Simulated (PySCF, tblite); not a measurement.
# C6H10SeSi: geometry, infrared bands and NMR shifts

Aim: predict the infrared bands and NMR shifts of C6H10SeSi (`C=C1C[Se][SiH2]C(=C)C1`).

Programs: tblite 0.8.0 and PySCF 2.14.0, with density-fitted response routines of our own. Each step states its level of theory. These are calculated values for one molecule in the gas phase, unless marked as measured. Atoms count from 0, in the outputs and in this text.

### 1 The molecule as given

18 atoms, charge 0, multiplicity 1; geometry from: force field or distance geometry start.

Bonds of the start (Å): C0–C1 1.36, C1–C2 1.50, C2–Se3 1.97, Se3–Si4 2.29, Si4–C5 1.87, C5–C6 1.33, C5–C7 1.48, C7–C1 1.44, C0–H8 1.08, C0–H9 1.09, C2–H10 1.08, C2–H11 1.12, Si4–H12 1.47, Si4–H13 1.45, C6–H14 1.10, C6–H15 1.09, C7–H16 1.12, C7–H17 1.11.

### 2 Geometry optimisation with GFN2-xTB

Job settings and geometry (Å):

```
{"job": {"kind": "relax", "xc": "GFN2-xTB", "basis": "xTB"}, "charge": 0, "multiplicity": 1}
C      2.344700     0.335300    -0.769600
C      1.249100    -0.144100    -0.119200
C      1.311000    -1.610900     0.184500
Se    -0.204500    -2.454500    -0.758100
Si    -1.933500    -1.007300    -0.378600
C     -1.134400     0.679700    -0.395200
C     -1.745100     1.728900    -0.942300
C      0.205100     0.776500     0.236300
H      2.371700     1.391700    -1.011500
H      3.144400    -0.351300    -1.031700
H      2.244400    -2.098100    -0.048900
H      1.054800    -1.779700     1.263200
H     -2.912200    -1.076200    -1.467500
H     -2.548400    -1.268800     0.909800
H     -1.290100     2.728700    -0.947500
H     -2.737800     1.619300    -1.382200
H      0.539200     1.830500     0.051300
H      0.032900     0.706800     1.330900
```

The run is started by

```
$ OMP_NUM_THREADS=1 python probes_run.py task.json out
```

This one command runs all jobs of the session in turn.

**Question.** This job is followed by: GFN2-xTB harmonic vibrations, gas phase; GIAO PBE0/pcSseg-1 NMR shielding, non-relativistic, gas phase. What will the session give for the following? strongest single infrared mode (GFN2-xTB); zero-point energy (GFN2-xTB); ¹³C shifts against TMS (PBE0/pcSseg-1); ¹H shifts against TMS (PBE0/pcSseg-1, means over atoms taken as alike); ⁷⁷Se shifts against Me2Se (PBE0/pcSseg-1); ²⁹Si shifts against TMS (PBE0/pcSseg-1).

The runs gave:

| quantity | value |
| --- | --- |
| strongest single infrared mode (GFN2-xTB) | 679 cm⁻¹, 390 km/mol |
| zero-point energy (GFN2-xTB) | 85.3 kcal/mol |
| ¹³C shifts against TMS (PBE0/pcSseg-1) | 158.2, 155.7, 130.6, 119.8, 54.1, 35.5 ppm |
| ¹H shifts against TMS (PBE0/pcSseg-1, means over atoms taken as alike) | 5.87, 5.63, 5.31, 5.31, 5.26, 3.36, 3.07 ppm |
| ⁷⁷Se shifts against Me2Se (PBE0/pcSseg-1) | -76 ppm |
| ²⁹Si shifts against TMS (PBE0/pcSseg-1) | -36.7 ppm |

What this shows: Relaxing lowered the energy by 0.500 eV in 75 steps; the close pair that moved most is C1–C7, from 1.437 to 1.508 Å. No mode is imaginary among the 48: a minimum at this level. The strongest single mode, at 679 cm⁻¹, is carried by H13, H12, Si4. Unscaled tight-binding wavenumbers are off by several per cent, some by more. Its intensities can rank the bands wrongly. At PBE0/pcSseg-1: The largest span, 1235 ppm, is at Se3, where the paramagnetic term is -1166 ppm. Spin-orbit coupling is left out, which matters for shieldings and couplings at and beside the heavy atoms.

Wall-clock, with 18 atoms in the input: PBE0/pcSseg-1 NMR shielding in PySCF, 38 s, on one thread of Arm Neoverse V2. The hosts were shared with other jobs, which can slow a run.
